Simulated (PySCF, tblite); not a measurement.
# C6H16O2Si4, a complex of two parts: infrared bands, NMR shifts, interaction energy, core binding energies and electronic excitations, part 2 of 4

tblite 0.8.0 and PySCF 2.14.0. Atoms count from 0, parts from 1.

## 4. Nuclear shieldings: PBE0/pcSseg-1

Job settings and geometry (Å):

```
{"job": {"kind": "nmr", "xc": "PBE0", "basis": "pcSseg-1"}, "charge": 0, "multiplicity": 1, "parts": [{"atoms": "0-13", "charge": 0, "multiplicity": 1}, {"atoms": "14-27", "charge": 0, "multiplicity": 1}]}
C      1.002407     1.418564    -1.900094
O      0.972974     2.025060    -0.646158
Si    -0.144955     1.892362     0.530375
C     -0.314156     0.125919     1.073541
C     -0.355918    -1.033476     1.421513
Si    -0.355755    -2.789349     1.998158
H      1.922754     1.720293    -2.402436
H      0.984084     0.329278    -1.806670
H      0.148106     1.732058    -2.505578
H      0.461593     2.746319     1.537307
H     -1.471419     2.311690     0.054146
H     -1.724145    -3.159004     2.373813
H      0.097722    -3.625586     0.879130
H      0.564580    -2.902992     3.130993
C      3.285825    -0.421462     0.676299
O      3.926918    -0.067677     1.861287
Si     3.519423     1.058900     2.954780
C      1.890187     0.715346     3.777371
C      0.812804     0.485304     4.280618
Si    -0.853232     0.168215     5.010155
H      3.941062    -1.102651     0.129707
H      2.335105    -0.919494     0.885904
H      3.085692     0.458931     0.061716
H      4.636874     0.885141     3.873745
H      3.408738     2.393250     2.353084
H     -0.912392     0.817381     6.325771
H     -1.862129     0.734787     4.110989
H     -1.048807    -1.276757     5.168122
```

Level: GIAO PBE0/pcSseg-1 NMR shielding, non-relativistic, gas phase.

Output:

```text
coarse grid: 25104 points
cycle   1  E = -1545.2993566083  dE =  9.727e-01  |g| = 9.827e-01  |ddm| = 4.861e+00
cycle   2  E = -1545.0677217272  dE =  2.316e-01  |g| = 1.480e+00  |ddm| = 2.201e+00
cycle   3  E = -1545.4823557256  dE = -4.146e-01  |g| = 1.548e-01  |ddm| = 1.444e+00
cycle   4  E = -1545.4866372495  dE = -4.282e-03  |g| = 5.483e-02  |ddm| = 1.844e-01
cycle   5  E = -1545.4874195282  dE = -7.823e-04  |g| = 1.643e-02  |ddm| = 7.871e-02
cycle   6  E = -1545.4874533914  dE = -3.386e-05  |g| = 1.194e-02  |ddm| = 1.882e-02
cycle   7  E = -1545.4874899690  dE = -3.658e-05  |g| = 8.108e-04  |ddm| = 8.865e-03
cycle   8  E = -1545.4874901191  dE = -1.501e-07  |g| = 4.240e-04  |ddm| = 1.432e-03
final grid: 223320 points
cycle   9  E = -1545.5799087314  dE = -4.077e-05  |g| = 1.214e-02  |ddm| = 4.363e-02
cycle  10  E = -1545.5798818491  dE =  2.688e-05  |g| = 1.735e-02  |ddm| = 1.868e-02
cycle  11  E = -1545.5799358432  dE = -5.399e-05  |g| = 1.641e-03  |ddm| = 1.169e-02
cycle  12  E = -1545.5799364108  dE = -5.676e-07  |g| = 3.026e-04  |ddm| = 1.531e-03
cycle  13  E = -1545.5799364156  dE = -4.813e-09  |g| = 2.627e-04  |ddm| = 3.827e-04
cycle  14  E = -1545.5799364329  dE = -1.727e-08  |g| = 3.855e-05  |ddm| = 1.981e-04
cycle  15  E = -1545.5799364332  dE = -3.388e-10  |g| = 9.025e-06  |ddm| = 4.335e-05
converged SCF energy = -1545.5799364332

GIAO shielding tensors (ppm)
atom      isotropic    diamagn.    paramagn.     s11        s22        s33       span
  0 C      133.819     249.867    -116.048    107.081    110.127    184.248     77.168
  1 O      332.019     399.565     -67.546    275.599    341.767    378.691    103.091
  2 Si     397.518     887.048    -489.530    351.000    379.749    461.806    110.806
  3 C       61.111     274.408    -213.296    -36.593    -32.009    251.935    288.528
  4 C       69.447     272.918    -203.471    -23.554    -15.076    246.971    270.525
  5 Si     447.592     886.443    -438.852    437.675    445.162    459.938     22.263
  6 H       27.799      30.952      -3.153     23.829     25.229     34.338     10.509
  7 H       28.032      36.806      -8.773     23.828     27.328     32.941      9.113
  8 H       28.043      32.199      -4.156     24.029     25.349     34.750     10.721
  9 H       26.615      34.627      -8.011     23.576     25.626     30.645      7.069
 10 H       26.668      32.960      -6.292     22.833     25.329     31.842      9.010
 11 H       27.490      31.580      -4.090     24.232     25.536     32.702      8.470
 12 H       27.405      32.380      -4.975     23.910     25.735     32.571      8.661
 13 H       27.247      32.452      -5.205     23.886     26.980     30.874      6.987
 14 C      130.576     257.118    -126.542    106.539    108.168    177.021     70.481
 15 O      331.496     391.057     -59.562    271.768    342.308    380.411    108.642
 16 Si     400.995     879.102    -478.107    352.176    381.747    469.061    116.885
 17 C       63.593     266.880    -203.287    -35.640    -31.330    257.751    293.391
 18 C       72.985     265.721    -192.736    -24.290     -9.329    252.574    276.864
 19 Si     447.496     880.918    -433.422    440.183    441.156    461.149     20.966
 20 H       27.717      32.353      -4.637     23.254     26.677     33.219      9.965
 21 H       27.104      40.704     -13.600     22.881     25.363     33.069     10.188
 22 H       27.863      37.906     -10.043     23.948     25.698     33.942      9.994
 23 H       26.849      25.142       1.707     22.726     25.132     32.688      9.963
 24 H       26.640      30.356      -3.717     24.173     25.019     30.727      6.554
 25 H       27.476      26.078       1.398     23.791     25.409     33.228      9.437
 26 H       27.420      31.741      -4.321     23.918     27.213     31.129      7.212
 27 H       27.572      29.671      -2.098     24.088     26.873     31.755      7.667

== part 1 alone, relaxed ==
coarse grid: 12552 points
cycle   1  E = -772.6484013991  dE =  4.641e-01  |g| = 6.977e-01  |ddm| = 3.414e+00
cycle   2  E = -772.5312541602  dE =  1.171e-01  |g| = 1.052e+00  |ddm| = 1.546e+00
cycle   3  E = -772.7409121073  dE = -2.097e-01  |g| = 1.093e-01  |ddm| = 1.021e+00
cycle   4  E = -772.7430841122  dE = -2.172e-03  |g| = 3.696e-02  |ddm| = 1.261e-01
cycle   5  E = -772.7434640454  dE = -3.799e-04  |g| = 5.233e-03  |ddm| = 5.110e-02
cycle   6  E = -772.7434712876  dE = -7.242e-06  |g| = 6.453e-04  |ddm| = 7.214e-03
final grid: 111664 points
cycle   7  E = -772.7898957904  dE = -1.284e-05  |g| = 9.354e-03  |ddm| = 2.646e-02
cycle   8  E = -772.7898787975  dE =  1.699e-05  |g| = 1.355e-02  |ddm| = 1.480e-02
cycle   9  E = -772.7899119171  dE = -3.312e-05  |g| = 1.361e-03  |ddm| = 9.094e-03
cycle  10  E = -772.7899123031  dE = -3.861e-07  |g| = 3.678e-04  |ddm| = 1.181e-03
cycle  11  E = -772.7899123284  dE = -2.530e-08  |g| = 1.907e-04  |ddm| = 3.671e-04
cycle  12  E = -772.7899123376  dE = -9.152e-09  |g| = 1.970e-05  |ddm| = 1.431e-04
cycle  13  E = -772.7899123377  dE = -7.594e-11  |g| = 3.274e-06  |ddm| = 2.737e-05
converged SCF energy = -772.7899123377

GIAO shielding tensors (ppm)
atom      isotropic    diamagn.    paramagn.     s11        s22        s33       span
  0 C      133.734     245.582    -111.847    107.159    109.908    184.136     76.976
  1 O      333.292     395.152     -61.860    274.320    344.313    381.243    106.923
  2 Si     400.031     881.355    -481.325    352.010    380.108    467.974    115.964
  3 C       67.521     266.795    -199.274    -34.010    -27.181    263.753    297.762
  4 C       74.744     264.011    -189.267    -21.401    -12.403    258.038    279.439
  5 Si     448.771     881.861    -433.090    442.532    443.097    460.684     18.152
  6 H       27.711      28.040      -0.329     23.512     25.605     34.017     10.505
  7 H       27.812      32.191      -4.378     23.324     27.108     33.005      9.681
  8 H       28.078      29.255      -1.177     24.415     25.627     34.192      9.777
  9 H       26.856      29.266      -2.410     23.067     25.406     32.095      9.028
 10 H       26.705      29.559      -2.854     23.120     25.520     31.475      8.355
 11 H       27.483      28.133      -0.650     24.095     25.852     32.503      8.407
 12 H       27.473      29.067      -1.593     24.042     26.005     32.373      8.332
 13 H       27.449      29.226      -1.777     24.001     25.989     32.357      8.356
```

Wall time 6.4 min (1 thread of AMD EPYC, shared host); peak memory 1.8 GiB.

The references, computed at this level on geometries of the same kind, shield at (ppm): ¹H TMS 31.72, ¹³C TMS 186.9, ²⁹Si TMS 349.2, ¹⁷O H2O 336.1. Their shielding less the atom's gives the shift. The references are single molecules in the gas phase, so shifts against H2O, NH3, PH3, H3PO4 or CFCl3 are not on the usual liquid scales and can be off by tens of ppm.

| atoms | environment | σ (ppm) | δ (ppm) |
| --- | --- | --- | --- |
| C3 | carbon bonded to C, Si | 61.1 | 125.8 |
| C17 | carbon bonded to C, Si | 63.6 | 123.3 |
| C4 | carbon bonded to C, Si | 69.4 | 117.5 |
| C18 | carbon bonded to C, Si | 73.0 | 113.9 |
| C14 | carbon bonded to O, 3 H | 130.6 | 56.3 |
| C0 | carbon bonded to O, 3 H | 133.8 | 53.1 |
| H9 | hydrogen on a silicon bonded to C, O | 26.62 | 5.10 |
| H24 | hydrogen on a silicon bonded to C, O | 26.64 | 5.08 |
| H10 | hydrogen on a silicon bonded to C, O | 26.67 | 5.05 |
| H23 | hydrogen on a silicon bonded to C, O | 26.85 | 4.87 |
| H21 | hydrogen on a carbon bonded to O | 27.10 | 4.61 |
| H13 | hydrogen on a silicon bonded to C | 27.25 | 4.47 |
| H12 | hydrogen on a silicon bonded to C | 27.41 | 4.31 |
| H26 | hydrogen on a silicon bonded to C | 27.42 | 4.30 |
| H25 | hydrogen on a silicon bonded to C | 27.48 | 4.24 |
| H11 | hydrogen on a silicon bonded to C | 27.49 | 4.23 |
| H27 | hydrogen on a silicon bonded to C | 27.57 | 4.14 |
| H20 | hydrogen on a carbon bonded to O | 27.72 | 4.00 |
| H6 | hydrogen on a carbon bonded to O | 27.80 | 3.92 |
| H22 | hydrogen on a carbon bonded to O | 27.86 | 3.85 |
| H7 | hydrogen on a carbon bonded to O | 28.03 | 3.68 |
| H8 | hydrogen on a carbon bonded to O | 28.04 | 3.67 |
| O15 | oxygen bonded to C, Si | 331.5 | 4.6 |
| O1 | oxygen bonded to C, Si | 332.0 | 4.1 |
| Si2 | silicon bonded to C, O, 2 H | 397.5 | -48.4 |
| Si16 | silicon bonded to C, O, 2 H | 401.0 | -51.8 |
| Si19 | silicon bonded to C, 3 H | 447.5 | -98.3 |
| Si5 | silicon bonded to C, 3 H | 447.6 | -98.4 |

The run also stored atomic charges by several schemes (e):

```csv
atoms,Mulliken,IAO,Hirshfeld,ESP fit
C0,-0.02,-0.20,-0.03,-0.16
O1,-0.64,-0.64,-0.22,-0.39
Si2,0.86,1.01,0.42,0.65
C3,-0.29,-0.33,-0.14,-0.22
C4,-0.32,-0.30,-0.13,-0.19
Si5,0.48,0.62,0.34,0.39
C14,-0.04,-0.19,-0.04,-0.12
O15,-0.63,-0.63,-0.23,-0.38
Si16,0.85,1.02,0.41,0.61
C17,-0.29,-0.33,-0.14,-0.21
C18,-0.30,-0.30,-0.14,-0.19
Si19,0.50,0.63,0.34,0.42
```

Mayer bond orders: C0–O1 0.89, O1–Si2 0.98, Si2–C3 0.90, C3–C4 2.49, C4–Si5 0.95, C14–O15 0.88, O15–Si16 1.02, Si16–C17 0.90, C17–C18 2.49, C18–Si19 0.96.

Against the parts alone, each relaxed by itself:

| atom | σ alone (ppm) | σ in the cluster | shift on binding (ppm) |
| --- | --- | --- | --- |
| C3 | 67.52 | 61.11 | +6.41 |
| C4 | 74.74 | 69.45 | +5.30 |
| C17 | 67.52 | 63.59 | +3.93 |
| C14 | 133.73 | 130.58 | +3.16 |
| Si2 | 400.03 | 397.52 | +2.51 |
| H21 | 27.81 | 27.10 | +0.71 |
| H9 | 26.86 | 26.62 | +0.24 |
| H7 | 27.81 | 28.03 | -0.22 |
| H22 | 28.08 | 27.86 | +0.21 |

## 5. Interaction energy: PBE0-D3(BJ)/def2-SVP

Same as in step 4 but for these lines:

```diff
@@ -1,2 +1,2 @@
-{"job": {"kind": "nmr", "xc": "PBE0", "basis": "pcSseg-1"}, "charge": 0, "multiplicity": 1, "parts": [{"atoms": "0-13", "charge": 0, "multiplicity": 1}, {"atoms": "14-27", "charge": 0, "multiplicity": 1}]}
+{"job": {"kind": "inter", "xc": "PBE0", "basis": "def2-SVP", "disp": "d3bj", "pairs": false}, "charge": 0, "multiplicity": 1, "parts": [{"atoms": "0-13", "charge": 0, "multiplicity": 1}, {"atoms": "14-27", "charge": 0, "multiplicity": 1}]}
 C      1.002407     1.418564    -1.900094
```

Level: PBE0-D3(BJ)/def2-SVP interaction energy, counterpoise and uncorrected, gas phase.

Output:

```text
part 1, own basis, geometry of the cluster
coarse grid: 12552 points
cycle   1  E = -772.3034170543  dE =  4.306e-01  |g| = 6.625e-01  |ddm| = 3.789e+00
cycle   2  E = -772.1924101512  dE =  1.110e-01  |g| = 1.002e+00  |ddm| = 1.536e+00
cycle   3  E = -772.3929448011  dE = -2.005e-01  |g| = 9.875e-02  |ddm| = 9.991e-01
cycle   4  E = -772.3948841662  dE = -1.939e-03  |g| = 3.531e-02  |ddm| = 1.271e-01
cycle   5  E = -772.3952651688  dE = -3.810e-04  |g| = 4.561e-03  |ddm| = 4.573e-02
cycle   6  E = -772.3952703446  dE = -5.176e-06  |g| = 1.824e-03  |ddm| = 6.190e-03
final grid: 111664 points
cycle   7  E = -772.5015436119  dE = -6.854e-06  |g| = 9.191e-03  |ddm| = 2.267e-02
cycle   8  E = -772.5015074927  dE =  3.612e-05  |g| = 1.552e-02  |ddm| = 1.810e-02
cycle   9  E = -772.5015602076  dE = -5.271e-05  |g| = 3.017e-03  |ddm| = 1.250e-02
cycle  10  E = -772.5015625449  dE = -2.337e-06  |g| = 4.157e-04  |ddm| = 2.432e-03
cycle  11  E = -772.5015625844  dE = -3.953e-08  |g| = 7.747e-05  |ddm| = 4.410e-04
cycle  12  E = -772.5015625858  dE = -1.330e-09  |g| = 1.339e-05  |ddm| = 8.680e-05
cycle  13  E = -772.5015625858  dE = -5.639e-11  |g| = 2.267e-06  |ddm| = 2.724e-05
converged SCF energy = -772.5015625858

part 2, own basis, geometry of the cluster
coarse grid: 12552 points
cycle   1  E = -772.3037650110  dE =  4.355e-01  |g| = 6.607e-01  |ddm| = 3.790e+00
cycle   2  E = -772.1949896504  dE =  1.088e-01  |g| = 9.959e-01  |ddm| = 1.511e+00
cycle   3  E = -772.3926097545  dE = -1.976e-01  |g| = 9.833e-02  |ddm| = 9.838e-01
cycle   4  E = -772.3945238472  dE = -1.914e-03  |g| = 3.514e-02  |ddm| = 1.265e-01
cycle   5  E = -772.3948942953  dE = -3.704e-04  |g| = 6.612e-03  |ddm| = 4.571e-02
cycle   6  E = -772.3948969004  dE = -2.605e-06  |g| = 5.976e-03  |ddm| = 9.634e-03
cycle   7  E = -772.3949062860  dE = -9.386e-06  |g| = 4.230e-04  |ddm| = 4.761e-03
final grid: 111664 points
cycle   8  E = -772.5012150827  dE = -1.121e-05  |g| = 7.870e-03  |ddm| = 2.159e-02
cycle   9  E = -772.5012038171  dE =  1.127e-05  |g| = 1.104e-02  |ddm| = 1.383e-02
cycle  10  E = -772.5012280425  dE = -2.423e-05  |g| = 1.148e-03  |ddm| = 8.439e-03
cycle  11  E = -772.5012283474  dE = -3.049e-07  |g| = 2.659e-04  |ddm| = 1.168e-03
cycle  12  E = -772.5012283613  dE = -1.394e-08  |g| = 1.349e-04  |ddm| = 2.971e-04
cycle  13  E = -772.5012283659  dE = -4.592e-09  |g| = 1.489e-05  |ddm| = 1.145e-04
cycle  14  E = -772.5012283660  dE = -5.957e-11  |g| = 2.268e-06  |ddm| = 2.686e-05
converged SCF energy = -772.5012283660

part 1, own basis, relaxed alone
coarse grid: 12552 points
cycle   1  E = -772.3036773860  dE =  4.319e-01  |g| = 6.610e-01  |ddm| = 3.790e+00
cycle   2  E = -772.1945918384  dE =  1.091e-01  |g| = 9.967e-01  |ddm| = 1.518e+00
cycle   3  E = -772.3926852264  dE = -1.981e-01  |g| = 9.814e-02  |ddm| = 9.861e-01
cycle   4  E = -772.3945949843  dE = -1.910e-03  |g| = 3.513e-02  |ddm| = 1.264e-01
cycle   5  E = -772.3949696896  dE = -3.747e-04  |g| = 5.415e-03  |ddm| = 4.562e-02
cycle   6  E = -772.3949729344  dE = -3.245e-06  |g| = 4.359e-03  |ddm| = 7.886e-03
cycle   7  E = -772.3949778739  dE = -4.939e-06  |g| = 5.177e-04  |ddm| = 3.617e-03
final grid: 111664 points
cycle   8  E = -772.5014784951  dE = -1.083e-05  |g| = 8.223e-03  |ddm| = 2.270e-02
cycle   9  E = -772.5014648878  dE =  1.361e-05  |g| = 1.180e-02  |ddm| = 1.451e-02
cycle  10  E = -772.5014923026  dE = -2.741e-05  |g| = 1.271e-03  |ddm| = 9.018e-03
cycle  11  E = -772.5014926798  dE = -3.773e-07  |g| = 3.586e-04  |ddm| = 1.278e-03
cycle  12  E = -772.5014927100  dE = -3.018e-08  |g| = 1.151e-04  |ddm| = 3.519e-04
cycle  13  E = -772.5014927133  dE = -3.288e-09  |g| = 1.348e-05  |ddm| = 1.045e-04
cycle  14  E = -772.5014927134  dE = -5.480e-11  |g| = 2.270e-06  |ddm| = 2.657e-05
converged SCF energy = -772.5014927134

part 2, own basis, relaxed alone: E = -772.5014927134 (as before)

cluster
final grid: 223320 points
cycle   1  E = -1545.0036259527  dE = -5.045e-03  |g| = 1.647e-02  |ddm| = 5.624e-01
cycle   2  E = -1545.0035711035  dE =  5.485e-05  |g| = 2.369e-02  |ddm| = 5.530e-02
cycle   3  E = -1545.0037138923  dE = -1.428e-04  |g| = 7.872e-03  |ddm| = 2.594e-02
cycle   4  E = -1545.0037294450  dE = -1.555e-05  |g| = 1.721e-03  |ddm| = 7.694e-03
cycle   5  E = -1545.0037302934  dE = -8.484e-07  |g| = 5.169e-04  |ddm| = 2.532e-03
cycle   6  E = -1545.0037303320  dE = -3.859e-08  |g| = 3.523e-04  |ddm| = 7.246e-04
cycle   7  E = -1545.0037303639  dE = -3.190e-08  |g| = 5.605e-05  |ddm| = 3.112e-04
cycle   8  E = -1545.0037303646  dE = -6.821e-10  |g| = 2.269e-05  |ddm| = 6.363e-05
converged SCF energy = -1545.0037303646

part 1 in the basis of the cluster
final grid: 223320 points
cycle   1  E = -772.5038757545  dE = -2.321e-03  |g| = 6.497e-03  |ddm| = 3.636e-01
cycle   2  E = -772.5038899860  dE = -1.423e-05  |g| = 6.087e-03  |ddm| = 2.407e-02
cycle   3  E = -772.5038973403  dE = -7.354e-06  |g| = 2.027e-03  |ddm| = 6.883e-03
cycle   4  E = -772.5038979233  dE = -5.829e-07  |g| = 1.030e-03  |ddm| = 2.294e-03
cycle   5  E = -772.5038981875  dE = -2.642e-07  |g| = 3.499e-04  |ddm| = 1.052e-03
cycle   6  E = -772.5038982192  dE = -3.173e-08  |g| = 5.545e-05  |ddm| = 3.229e-04
cycle   7  E = -772.5038982200  dE = -8.326e-10  |g| = 8.651e-06  |ddm| = 6.852e-05
converged SCF energy = -772.5038982200

part 2 in the basis of the cluster
final grid: 223320 points
cycle   1  E = -772.5025011165  dE = -1.284e-03  |g| = 3.686e-03  |ddm| = 2.782e-01
cycle   2  E = -772.5025085512  dE = -7.435e-06  |g| = 2.338e-03  |ddm| = 1.393e-02
cycle   3  E = -772.5025101494  dE = -1.598e-06  |g| = 8.996e-04  |ddm| = 3.696e-03
cycle   4  E = -772.5025103444  dE = -1.950e-07  |g| = 4.612e-04  |ddm| = 1.214e-03
cycle   5  E = -772.5025103972  dE = -5.286e-08  |g| = 1.061e-04  |ddm| = 4.181e-04
cycle   6  E = -772.5025104002  dE = -3.027e-09  |g| = 2.099e-05  |ddm| = 1.029e-04
cycle   7  E = -772.5025104003  dE = -7.344e-11  |g| = 8.788e-06  |ddm| = 2.322e-05
converged SCF energy = -772.5025104003

Interaction energy (kcal/mol)
  counterpoise       -4.789
  uncorrected        -7.072
  dispersion part    -6.470
  deformation         0.158
  binding            -4.631

Decomposition of the uncorrected value (kcal/mol)
  electrostatic      -2.480
  Pauli               5.109
  orbital            -3.231
  dispersion         -6.470

Charge of each part in the cluster: 0.007 -0.007
```

It took 4.7 min on 1 thread of AMD EPYC, shared host; peak memory 1.1 GiB.

Contacts at this geometry (a selection, picked against the atoms' radii; other short pairs can be missing):

```
   atoms  distance (Å)  kind (by distance and angle)  angle (°)
C4···H21          2.75  inside the van der Waals sum          –
```

The decomposition goes in steps from the parts' own densities: electrostatics between them unchanged, then the rise on making their orbitals orthogonal (called Pauli here; it holds the exchange-correlation between the parts too, so it can be small or negative at long range), then orbital relaxation, then the dispersion term. Charges of the parts share the cluster's density out in proportion to the parts' own densities.

The SCF energies in the log hold no dispersion term; the tabulated energies do.

The parts:

| part | SMILES | deformation (kcal/mol) | HOMO alone (eV) | charge in the cluster (e) |
| --- | --- | --- | --- | --- |
| 1 | CO[SiH2]C#C[SiH3] | -0.05 | -8.04 | 0.007 |
| 2 | CO[SiH2]C#C[SiH3] | 0.21 | -8.04 | -0.007 |

A deformation below zero shows that the part was relaxed at another level.

(Continued in part 3 of 4.)
